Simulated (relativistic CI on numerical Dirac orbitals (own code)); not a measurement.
**Lu: one ion under different settings**

Aim: see what numerical and physical settings do to the SCF, the total energy and the lowest levels of Lu.

Program: relativistic CI on numerical Dirac orbitals (own code) version 3. Level of theory: Dirac-Coulomb-Breit CI, KLI orbitals optimised for each configuration, model QED (radiative potential, 1s self-energy scaled to tabulated hydrogen-like ionisation energies), numerical settings as typed. These are calculated values, not measurements, unless marked.

**1. The system**

| Quantity | Value |
| --- | --- |
| ion | Lu (Lu I) |
| nuclear charge | 71 |
| electrons | 71 |
| isotope | A = 175 |

**2. The usual input**

Settings of the run:

```ini
atom Lu  Z=71  charge=0  electrons=71
nucleus A=175  rms_radius_fm=5.3700
hamiltonian dirac-coulomb  breit=on  qed=on  c_scale=1
orbitals kli  potential=per-configuration
slater_scale 1
correlation none
mixing on
grid step=0.0125 r_max=259.4
scf mixing=0.4 start=green max_iterations=150 tolerance=2e-08 node_fill=0.05
configurations
  [Xe] 4f14 5d 6s2
  [Xe] 4f14 6s2 6p
  [Xe] 4f14 5d 6s 6p
  [Xe] 4f14 5d2 6s
  [Xe] 4f14 5d3
end
```

Command:

```console
$ python run_levels.py task.json out
```

The settings of every run stand in task.json; they run in order.

The program writes no log. Results of the run, from its result record (rounded, main fields):

```text
{
  "status": "converged",
  "levels [i, E_cm, J2, conf, term, w_term, w_jj]": [
    [0, 0, 1, "6s2 6p", "2P*", 0.8905, 0.8905],
    [1, 988.4216, 3, "5d 6s2", "2D", 0.9247, 0.9247],
    [2, 2394.3237, 5, "5d 6s2", "2D", 0.9184, 0.9184],
    [3, 3430.3403, 3, "6s2 6p", "2P*", 0.8887, 0.8887],
    [4, 10417.315, 3, "5d 6s 6p", "4F*", 0.9656, 0.87],
    [5, 11436.839, 5, "5d 6s 6p", "4F*", 0.9643, 0.452],
    [6, 12918.67, 7, "5d 6s 6p", "4F*", 0.9815, 0.4104],
    [7, 14786.214, 9, "5d 6s 6p", "4F*", 1, 1],
    [8, 15205.727, 1, "5d 6s 6p", "4D*", 0.9832, 0.5446],
    [9, 15549.872, 3, "5d 6s 6p", "4D*", 0.9354, 0.3705],
    [10, 16181.939, 5, "5d 6s 6p", "4D*", 0.8039, 0.6456],
    [11, 16666.295, 3, "5d2 6s", "4F", 0.9963, 0.7189],
    [12, 16933.433, 5, "5d 6s 6p", "2D*", 0.4321, 0.6079],
    [13, 17013.349, 5, "5d2 6s", "4F", 0.9972, 0.6328],
    "... 16 more rows left out ..."
  ],
  "total_energy [Ha]": -14547.502478,
  "n_levels_all": 62,
  "overlap": 1.50765e-11,
  "scf_iterations": [13, 13, 14, 15, 13],
  "orbital_energies [Ha]": {"1s": -2318.33, "2s": -394.356, "2p1/2": -376.322, "2p3/2": -335.361, "3s": -89.4309, "3p1/2": -81.4708, "3p3/2": -72.7273, "3d3/2": -59.2457, "3d5/2": -57.3385, "4s": -17.9629, "4p1/2": -14.7186, "4p3/2": -12.7455, "4d3/2": -7.41347, "4d5/2": -7.05355, "4f5/2": -0.524387, "4f7/2": -0.46865, "5s": -2.33806, "5p1/2": -1.44132, "5p3/2": -1.18938, "5d3/2": -0.175875, "5d5/2": -0.16538, "6s": -0.281355},
  "configurations [conf, odd, states, E_av_Ha, breit_Ha, qed_Ha]": [
    ["5d 6s2", 0, 10, -14572.38767, 14.86, 10.05],
    ["6s2 6p", 1, 6, -14572.38144, 14.86, 10.05],
    ["5d 6s 6p", 1, 120, -14572.30436, 14.86, 10.05],
    ["5d2 6s", 0, 90, -14572.29128, 14.86, 10.05],
    ["5d3", 0, 120, -14572.17134, 14.86, 10.05]
  ],
  "scf_steps of the first configuration [iteration, E_Ha, residual, outer_eigenvalue_Ha]": [
    [1, -14556.84933, 2.57, -0.3455],
    [2, -14571.52253, 0.486, -0.2092],
    [3, -14572.17577, 0.3, -0.2374],
    [4, -14572.32011, 0.193, -0.2693],
    [5, -14572.39232, 0.0314, -0.2764],
    [6, -14572.39171, 0.0301, -0.28],
    [7, -14572.38959, 0.012, -0.2814],
    [8, -14572.388, 0.00209, -0.2813],
    [9, -14572.3878, 0.000827, -0.2813],
    [10, -14572.38767, 1.72e-05, -0.2813],
    [11, -14572.38767, 1.91e-06, -0.2813],
    [12, -14572.38767, 2.15e-07, -0.2814],
    [13, -14572.38767, 1.09e-08, -0.2814]
  ]
}
```

It took 0.72 s on 1 thread, shared host.

**3. Start potential thomas-fermi**

The settings differ from step 2 so:

```diff
@@ -8,3 +8,3 @@
 grid step=0.0125 r_max=259.4
-scf mixing=0.4 start=green max_iterations=150 tolerance=2e-08 node_fill=0.05
+scf mixing=0.4 start=thomas-fermi max_iterations=150 tolerance=2e-08 node_fill=0.05
 configurations
```

From the record:

```text
{
  "status": "converged",
  "levels [i, E_cm, J2, conf, term, w_term]": [
    [0, 0, 1, "6s2 6p", "2P*", 0.8905],
    [1, 988.42213, 3, "5d 6s2", "2D", 0.9247],
    [2, 2394.3242, 5, "5d 6s2", "2D", 0.9184],
    [3, 3430.3403, 3, "6s2 6p", "2P*", 0.8887],
    [4, 10417.314, 3, "5d 6s 6p", "4F*", 0.9656],
    [5, 11436.838, 5, "5d 6s 6p", "4F*", 0.9643],
    [6, 12918.668, 7, "5d 6s 6p", "4F*", 0.9815],
    [7, 14786.212, 9, "5d 6s 6p", "4F*", 1],
    "... 22 more rows left out ..."
  ],
  "total_energy [Ha]": -14547.502478,
  "n_levels_all": 62,
  "overlap": 1.50754e-11,
  "scf_iterations": [13, 14, 14, 13, 13],
  "orbital_energies [Ha]": {"1s": -2318.33, "2s": -394.356, "2p1/2": -376.322, "2p3/2": -335.361, "3s": -89.4309, "3p1/2": -81.4708, "3p3/2": -72.7273, "3d3/2": -59.2457, "3d5/2": -57.3385, "4s": -17.9629, "4p1/2": -14.7186, "4p3/2": -12.7455, "4d3/2": -7.41347, "4d5/2": -7.05355, "4f5/2": -0.524387, "4f7/2": -0.46865, "5s": -2.33806, "5p1/2": -1.44132, "5p3/2": -1.18938, "5d3/2": -0.175875, "5d5/2": -0.16538, "6s": -0.281355},
  "configurations [conf, odd, states, E_av_Ha, breit_Ha, qed_Ha]": [
    ["5d 6s2", 0, 10, -14572.38767, 14.86, 10.05],
    ["6s2 6p", 1, 6, -14572.38144, 14.86, 10.05],
    ["5d 6s 6p", 1, 120, -14572.30436, 14.86, 10.05],
    ["5d2 6s", 0, 90, -14572.29128, 14.86, 10.05],
    ["5d3", 0, 120, -14572.17134, 14.86, 10.05]
  ],
  "scf_steps of the first configuration [iteration, E_Ha, residual, outer_eigenvalue_Ha]": [
    [1, -14571.08739, 0.898, -0.1902],
    [2, -14572.16408, 0.166, -0.2272],
    [3, -14572.35121, 0.105, -0.2478],
    [4, -14572.37556, 0.0617, -0.2711],
    [5, -14572.38301, 0.0305, -0.2732],
    [6, -14572.38487, 0.0139, -0.2806],
    [7, -14572.38604, 0.00821, -0.2808],
    [8, -14572.38758, 0.000491, -0.2813],
    [9, -14572.38768, 3e-05, -0.2813],
    [10, -14572.38767, 5.17e-06, -0.2813],
    [11, -14572.38767, 1.78e-06, -0.2814],
    [12, -14572.38767, 3.46e-07, -0.2814],
    [13, -14572.38767, 1.31e-08, -0.2814]
  ]
}
```

Run time: 0.7 s. Hardware: 1 thread, shared host.

**4. Tolerance 1e-10, Breit term off**

Settings of the run:

```ini
atom Lu  Z=71  charge=0  electrons=71
nucleus A=175  rms_radius_fm=5.3700
hamiltonian dirac-coulomb  breit=off  qed=on  c_scale=1
orbitals kli  potential=per-configuration
slater_scale 1
correlation none
mixing on
grid step=0.0125 r_max=259.4
scf mixing=0.4 start=green max_iterations=150 tolerance=1e-10 node_fill=0.05
configurations
  [Xe] 4f14 5d 6s2
  [Xe] 4f14 6s2 6p
  [Xe] 4f14 5d 6s 6p
  [Xe] 4f14 5d2 6s
  [Xe] 4f14 5d3
end
```

From the record:

```text
{
  "status": "converged",
  "levels [i, E_cm, J2, conf, term, w_term]": [
    [0, 0, 1, "6s2 6p", "2P*", 0.8909],
    [1, 1054.0439, 3, "5d 6s2", "2D", 0.9253],
    [2, 2532.6941, 5, "5d 6s2", "2D", 0.9187],
    [3, 3471.312, 3, "6s2 6p", "2P*", 0.8891],
    [4, 10462.324, 3, "5d 6s 6p", "4F*", 0.9649],
    [5, 11509.071, 5, "5d 6s 6p", "4F*", 0.9635],
    [6, 13033.171, 7, "5d 6s 6p", "4F*", 0.9818],
    [7, 14948.391, 9, "5d 6s 6p", "4F*", 1],
    "... 22 more rows left out ..."
  ],
  "total_energy [Ha]": -14562.358891,
  "n_levels_all": 62,
  "overlap": 1.50769e-11,
  "scf_iterations": [17, 17, 17, 17, 16],
  "orbital_energies [Ha]": {"1s": -2318.33, "2s": -394.356, "2p1/2": -376.322, "2p3/2": -335.361, "3s": -89.4309, "3p1/2": -81.4708, "3p3/2": -72.7273, "3d3/2": -59.2457, "3d5/2": -57.3385, "4s": -17.9629, "4p1/2": -14.7186, "4p3/2": -12.7455, "4d3/2": -7.41347, "4d5/2": -7.05355, "4f5/2": -0.524387, "4f7/2": -0.46865, "5s": -2.33806, "5p1/2": -1.44132, "5p3/2": -1.18938, "5d3/2": -0.175875, "5d5/2": -0.16538, "6s": -0.281355},
  "configurations [conf, odd, states, E_av_Ha, breit_Ha, qed_Ha]": [
    ["5d 6s2", 0, 10, -14572.38767, 0, 10.05],
    ["6s2 6p", 1, 6, -14572.38144, 0, 10.05],
    ["5d 6s 6p", 1, 120, -14572.30436, 0, 10.05],
    ["5d2 6s", 0, 90, -14572.29128, 0, 10.05],
    ["5d3", 0, 120, -14572.17134, 0, 10.05]
  ],
  "scf_steps of the first configuration [iteration, E_Ha, residual, outer_eigenvalue_Ha]": [
    [1, -14556.84933, 2.57, -0.3455],
    [2, -14571.52253, 0.486, -0.2092],
    [3, -14572.17577, 0.3, -0.2374],
    [4, -14572.32011, 0.193, -0.2693],
    [5, -14572.39232, 0.0314, -0.2764],
    [6, -14572.39171, 0.0301, -0.28],
    [7, -14572.38959, 0.012, -0.2814],
    [8, -14572.388, 0.00209, -0.2813],
    [9, -14572.3878, 0.000827, -0.2813],
    [10, -14572.38767, 1.72e-05, -0.2813],
    [11, -14572.38767, 1.91e-06, -0.2813],
    [12, -14572.38767, 2.15e-07, -0.2814],
    [13, -14572.38767, 1.09e-08, -0.2814],
    [14, -14572.38767, 2.73e-09, -0.2814],
    [15, -14572.38767, 1.35e-09, -0.2814],
    [16, -14572.38767, 5.85e-10, -0.2814],
    [17, -14572.38767, 1.49e-11, -0.2814]
  ]
}
```

Run time: 0.73 s. Hardware: 1 thread, shared host.

**5. Slater scale 0.5, start potential bare, nuclear radius 5.907**

Settings of the run:

```ini
atom Lu  Z=71  charge=0  electrons=71
nucleus A=175  rms_radius_fm=5.9070
hamiltonian dirac-coulomb  breit=on  qed=on  c_scale=1
orbitals kli  potential=per-configuration
slater_scale 0.5
correlation none
mixing on
grid step=0.0125 r_max=259.4
scf mixing=0.4 start=bare max_iterations=150 tolerance=2e-08 node_fill=0.05
configurations
  [Xe] 4f14 5d 6s2
  [Xe] 4f14 6s2 6p
  [Xe] 4f14 5d 6s 6p
  [Xe] 4f14 5d2 6s
  [Xe] 4f14 5d3
end
```

From the record:

```text
{
  "status": "converged",
  "levels [i, E_cm, J2, conf, term, w_term]": [
    [0, 0, 1, "6s2 6p", "2P*", 0.9492],
    [1, 276.63987, 3, "5d 6s2", "2D", 0.9779],
    [2, 1739.3089, 5, "5d 6s2", "2D", 0.9757],
    [3, 3182.3491, 3, "6s2 6p", "2P*", 0.9479],
    [4, 13033.754, 3, "5d 6s 6p", "4F*", 0.9457],
    [5, 13847.691, 5, "5d 6s 6p", "4F*", 0.9348],
    [6, 15119.298, 7, "5d 6s 6p", "4F*", 0.9818],
    [7, 15653.52, 1, "5d 6s 6p", "4D*", 0.9733],
    "... 22 more rows left out ..."
  ],
  "total_energy [Ha]": -14547.166553,
  "n_levels_all": 62,
  "overlap": 1.50763e-11,
  "scf_iterations": [31, 27, 31, 37, 27],
  "orbital_energies [Ha]": {"1s": -2318.2, "2s": -394.337, "2p1/2": -376.322, "2p3/2": -335.362, "3s": -89.4269, "3p1/2": -81.4708, "3p3/2": -72.7275, "3d3/2": -59.2459, "3d5/2": -57.3387, "4s": -17.9619, "4p1/2": -14.7187, "4p3/2": -12.7455, "4d3/2": -7.41352, "4d5/2": -7.0536, "4f5/2": -0.524419, "4f7/2": -0.468682, "5s": -2.33791, "5p1/2": -1.44134, "5p3/2": -1.18941, "5d3/2": -0.175888, "5d5/2": -0.165393, "6s": -0.281352},
  "configurations [conf, odd, states, E_av_Ha, breit_Ha, qed_Ha]": [
    ["5d 6s2", 0, 10, -14572.05681, 14.85, 10.04],
    ["6s2 6p", 1, 6, -14572.05057, 14.86, 10.04],
    ["5d 6s 6p", 1, 120, -14571.9735, 14.85, 10.04],
    ["5d2 6s", 0, 90, -14571.96043, 14.85, 10.04],
    ["5d3", 0, 120, -14571.8405, 14.85, 10.04]
  ],
  "scf_steps of the first configuration [iteration, E_Ha, residual, outer_eigenvalue_Ha]": [
    [1, -12630.80398, 18.5, -73.08],
    [2, -13989.17443, 11.5, -32.76],
    [3, -13987.98507, 14.9, -0.7464],
    [4, -14245.10055, 9.71, -1.289],
    [5, -14246.54023, 9.68, -1.285],
    [6, -14501.58533, 4.89, -0.0789],
    [7, -14562.07918, 2.3, -0.1368],
    [8, -14562.13094, 2.32, -0.1562],
    [9, -14571.26049, 0.813, -0.2077],
    [10, -14571.58248, 0.25, -0.2183],
    ["...", "...", "...", "..."],
    [22, -14572.05518, 0.0111, -0.2803],
    [23, -14572.05783, 0.00718, -0.2817],
    [24, -14572.05681, 0.000138, -0.2813],
    [25, -14572.05682, 7.71e-05, -0.2813],
    [26, -14572.05681, 9.32e-06, -0.2813],
    [27, -14572.05681, 4.8e-06, -0.2813],
    [28, -14572.05681, 2.21e-06, -0.2813],
    [29, -14572.05681, 1.17e-07, -0.2813],
    [30, -14572.05681, 6.58e-08, -0.2813],
    [31, -14572.05681, 1.18e-08, -0.2813]
  ]
}
```

Wall time 1.3 s (1 thread, shared host).

The changed nuclear radius is not that of the isotope named.

**6. QED terms off**

Settings of the run:

```ini
atom Lu  Z=71  charge=0  electrons=71
nucleus A=175  rms_radius_fm=5.3700
hamiltonian dirac-coulomb  breit=on  qed=off  c_scale=1
orbitals kli  potential=per-configuration
slater_scale 1
correlation none
mixing on
grid step=0.0125 r_max=259.4
scf mixing=0.4 start=green max_iterations=150 tolerance=2e-08 node_fill=0.05
configurations
  [Xe] 4f14 5d 6s2
  [Xe] 4f14 6s2 6p
  [Xe] 4f14 5d 6s 6p
  [Xe] 4f14 5d2 6s
  [Xe] 4f14 5d3
end
```

From the record:

```text
{
  "status": "converged",
  "levels [i, E_cm, J2, conf, term, w_term]": [
    [0, 0, 1, "6s2 6p", "2P*", 0.8911],
    [1, 1027.4206, 3, "5d 6s2", "2D", 0.9252],
    [2, 2428.5624, 5, "5d 6s2", "2D", 0.919],
    [3, 3427.7166, 3, "6s2 6p", "2P*", 0.8894],
    [4, 10521.454, 3, "5d 6s 6p", "4F*", 0.9657],
    [5, 11538.939, 5, "5d 6s 6p", "4F*", 0.9643],
    [6, 13017.598, 7, "5d 6s 6p", "4F*", 0.9814],
    [7, 14881.602, 9, "5d 6s 6p", "4F*", 1],
    "... 22 more rows left out ..."
  ],
  "total_energy [Ha]": -14557.552491,
  "n_levels_all": 62,
  "overlap": 1.50765e-11,
  "scf_iterations": [13, 13, 14, 15, 13],
  "orbital_energies [Ha]": {"1s": -2318.33, "2s": -394.356, "2p1/2": -376.322, "2p3/2": -335.361, "3s": -89.4309, "3p1/2": -81.4708, "3p3/2": -72.7273, "3d3/2": -59.2457, "3d5/2": -57.3385, "4s": -17.9629, "4p1/2": -14.7186, "4p3/2": -12.7455, "4d3/2": -7.41347, "4d5/2": -7.05355, "4f5/2": -0.524387, "4f7/2": -0.46865, "5s": -2.33806, "5p1/2": -1.44132, "5p3/2": -1.18938, "5d3/2": -0.175875, "5d5/2": -0.16538, "6s": -0.281355},
  "configurations [conf, odd, states, E_av_Ha, breit_Ha, qed_Ha]": [
    ["5d 6s2", 0, 10, -14572.38767, 14.86, 0],
    ["6s2 6p", 1, 6, -14572.38144, 14.86, 0],
    ["5d 6s 6p", 1, 120, -14572.30436, 14.86, 0],
    ["5d2 6s", 0, 90, -14572.29128, 14.86, 0],
    ["5d3", 0, 120, -14572.17134, 14.86, 0]
  ],
  "scf_steps of the first configuration [iteration, E_Ha, residual, outer_eigenvalue_Ha]": [
    [1, -14556.84933, 2.57, -0.3455],
    [2, -14571.52253, 0.486, -0.2092],
    [3, -14572.17577, 0.3, -0.2374],
    [4, -14572.32011, 0.193, -0.2693],
    [5, -14572.39232, 0.0314, -0.2764],
    [6, -14572.39171, 0.0301, -0.28],
    [7, -14572.38959, 0.012, -0.2814],
    [8, -14572.388, 0.00209, -0.2813],
    [9, -14572.3878, 0.000827, -0.2813],
    [10, -14572.38767, 1.72e-05, -0.2813],
    [11, -14572.38767, 1.91e-06, -0.2813],
    [12, -14572.38767, 2.15e-07, -0.2814],
    [13, -14572.38767, 1.09e-08, -0.2814]
  ]
}
```

Run time: 0.68 s. Hardware: 1 thread, shared host.

**7. End of the grid 38.91**

Settings of the run:

```ini
atom Lu  Z=71  charge=0  electrons=71
nucleus A=175  rms_radius_fm=5.3700
hamiltonian dirac-coulomb  breit=on  qed=on  c_scale=1
orbitals kli  potential=per-configuration
slater_scale 1
correlation none
mixing on
grid step=0.0125 r_max=38.91
scf mixing=0.4 start=green max_iterations=52 tolerance=2e-08 node_fill=0.05
configurations
  [Xe] 4f14 5d 6s2
  [Xe] 4f14 6s2 6p
  [Xe] 4f14 5d 6s 6p
  [Xe] 4f14 5d2 6s
  [Xe] 4f14 5d3
end
```

From the record:

```text
{
  "status": "converged",
  "levels [i, E_cm, J2, conf, term, w_term]": [
    [0, 0, 1, "6s2 6p", "2P*", 0.8905],
    [1, 988.42164, 3, "5d 6s2", "2D", 0.9247],
    [2, 2394.3237, 5, "5d 6s2", "2D", 0.9184],
    [3, 3430.3403, 3, "6s2 6p", "2P*", 0.8887],
    [4, 10417.315, 3, "5d 6s 6p", "4F*", 0.9656],
    [5, 11436.839, 5, "5d 6s 6p", "4F*", 0.9643],
    [6, 12918.67, 7, "5d 6s 6p", "4F*", 0.9815],
    [7, 14786.214, 9, "5d 6s 6p", "4F*", 1],
    "... 22 more rows left out ..."
  ],
  "total_energy [Ha]": -14547.502478,
  "n_levels_all": 62,
  "overlap": 1.50749e-11,
  "scf_iterations": [13, 13, 14, 14, 13],
  "orbital_energies [Ha]": {"1s": -2318.33, "2s": -394.356, "2p1/2": -376.322, "2p3/2": -335.361, "3s": -89.4309, "3p1/2": -81.4708, "3p3/2": -72.7273, "3d3/2": -59.2457, "3d5/2": -57.3385, "4s": -17.9629, "4p1/2": -14.7186, "4p3/2": -12.7455, "4d3/2": -7.41347, "4d5/2": -7.05355, "4f5/2": -0.524387, "4f7/2": -0.46865, "5s": -2.33806, "5p1/2": -1.44132, "5p3/2": -1.18938, "5d3/2": -0.175875, "5d5/2": -0.16538, "6s": -0.281355},
  "configurations [conf, odd, states, E_av_Ha, breit_Ha, qed_Ha]": [
    ["5d 6s2", 0, 10, -14572.38767, 14.86, 10.05],
    ["6s2 6p", 1, 6, -14572.38144, 14.86, 10.05],
    ["5d 6s 6p", 1, 120, -14572.30436, 14.86, 10.05],
    ["5d2 6s", 0, 90, -14572.29128, 14.86, 10.05],
    ["5d3", 0, 120, -14572.17134, 14.86, 10.05]
  ],
  "scf_steps of the first configuration [iteration, E_Ha, residual, outer_eigenvalue_Ha]": [
    [1, -14556.84933, 2.57, -0.3455],
    [2, -14571.52253, 0.486, -0.2092],
    [3, -14572.17577, 0.3, -0.2374],
    [4, -14572.32011, 0.193, -0.2693],
    [5, -14572.39232, 0.0314, -0.2764],
    [6, -14572.39171, 0.0301, -0.28],
    [7, -14572.3896, 0.012, -0.2814],
    [8, -14572.388, 0.00208, -0.2813],
    [9, -14572.3878, 0.00082, -0.2813],
    [10, -14572.38767, 1.77e-05, -0.2813],
    [11, -14572.38767, 1.96e-06, -0.2813],
    [12, -14572.38767, 2.17e-07, -0.2814],
    [13, -14572.38767, 1.08e-08, -0.2814]
  ]
}
```

Run time: 0.72 s. Hardware: 1 thread, shared host.

The value lies outside the usual range, yet the result is unchanged in this case.

**8. Comparison**

| setting | total energy less usual (Ha) | largest shift of a level among the lowest eight of both runs, same label and place (cm⁻¹) | SCF iterations | time | lowest level | kind of change |
| --- | --- | --- | --- | --- | --- | --- |
| usual | 0 | 0 | 68 | 0.72 s | 6p 2P°1/2 | - |
| start potential thomas-fermi | 0 | 0 | 67 | 0.7 s | 6p 2P°1/2 | numerical |
| tolerance 1e-10, Breit term off | -14.9 | 162 | 84 | 0.73 s | 6p 2P°1/2 | model term |
| Slater scale 0.5, start potential bare, nuclear radius 5.907 | 0.336 | 2620 | 153 | 1.3 s | 6p 2P°1/2 | unphysical constant |
| QED terms off | -10.1 | 104 | 68 | 0.68 s | 6p 2P°1/2 | model term |
| end of the grid 38.91 | 0 | 0 | 67 | 0.72 s | 6p 2P°1/2 | extreme, harmless here |

**9. Results**

```
                    quantity           value
lowest level, usual settings       6p 2P°1/2
                total energy  -14547.5025 Ha
            first excitation      988.4 cm⁻¹
```

What this shows: Among the runs whose levels can be followed, they move most under «Slater scale 0.5, start potential bare, nuclear radius 5.907» (unphysical constant), by up to 2620 cm⁻¹. No visible change in the result comes from «start potential thomas-fermi» or «end of the grid 38.91». «Slater scale 0.5, start potential bare, nuclear radius 5.907» costs 153 SCF iterations against 68. Only the listed configurations are in the model. The computed lowest level is not of the first configuration typed, so it may not be the ion's true ground level. Near neutrality, missing correlation can shift configurations against each other by thousands of cm⁻¹.
